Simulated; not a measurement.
# TbAgS2: the cost of one run

Program: an electronic-structure code. Level of theory: DFT PBE, scalar-relativistic, plane waves, PAW; 4f electrons in the core of a trivalent norm-conserving potential. These are calculated values, not measurements.

1 further run of the same task is left out (it didn't finish).

## (1) Starting point

It takes space group P6/mmm (No. 191, hexagonal). The conventional cell has a = 3.753 Å, b = 3.753 Å, c = 8.214 Å, α = 90.00°, β = 90.00°, γ = 120.00°. Tb (site symmetry 6/mmm) is surrounded by 6 Tb at 3.75 Å and 2 Ag at 4.11 Å. Ag (site symmetry 6/mmm) has 6 S at 2.17 Å in its first shell of neighbours. Around S (site symmetry -6m2) lie 3 Ag at 2.17 Å and 3 S at 2.17 Å.

As a file:

```xyz
4
Lattice="3.7533 0.0000 0.0000 -1.8766 3.2504 0.0000 0.0000 0.0000 8.2141" Properties=species:S:1:pos:R:3 pbc="T T T"
Tb    0.0000    0.0000    4.1071
Ag    0.0000    0.0000    0.0000
S     0.0000    2.1670    0.0000
S     1.8766    1.0835    0.0000
```

Recipe of the guess: random cell by space group and Wyckoff sites (P6/mmm, No. 191). The dimensions are guesses.

## (2) The guess as it stands, on a coarse mesh

Input file input.yaml:

```yaml
crystal:
  lattice:
    - [3.75328663, 0.0, 0.0]
    - [-1.87664331, 3.25044157, 0.0]
    - [0.0, 0.0, 8.21411974]
  atoms:
    - { symbol: Tb, position: [0.0, 0.0, 0.5] }
    - { symbol: Ag, position: [0.0, 0.0, 0.0] }
    - { symbol: S, position: [0.33333333, 0.66666667, 0.0] }
    - { symbol: S, position: [0.66666667, 0.33333333, 0.0] }
basis:
  ecutwfc: 690
kpoints:
  mp_grid: { grid: [6, 6, 2] }
hamiltonian:
  xc: pbe
  pseudopotentials:
    kind: paw
    paw: { Tb: "pseudopotentials/pbe/nc/lanthanide_3plus/Tb.nc.paw" }
scf:
  occupations: { method: gaussian, width: 0.1 }
  lower_state_search: "off"
output:
  forces: true
  stress: true
  eigenvalues: true
```

Started as:

```bash
dft run input.yaml --threads 1 --pin off --max-ram 2560MiB --backend cpu --events-out ev --progress --plain --runs-dir out
```

Q: Estimate wall time and peak memory on 1 thread of Intel Xeon at 2.50GHz (Skylake/Cascade Lake), shared host.

About 11 s, with a peak of 0.44 GiB.
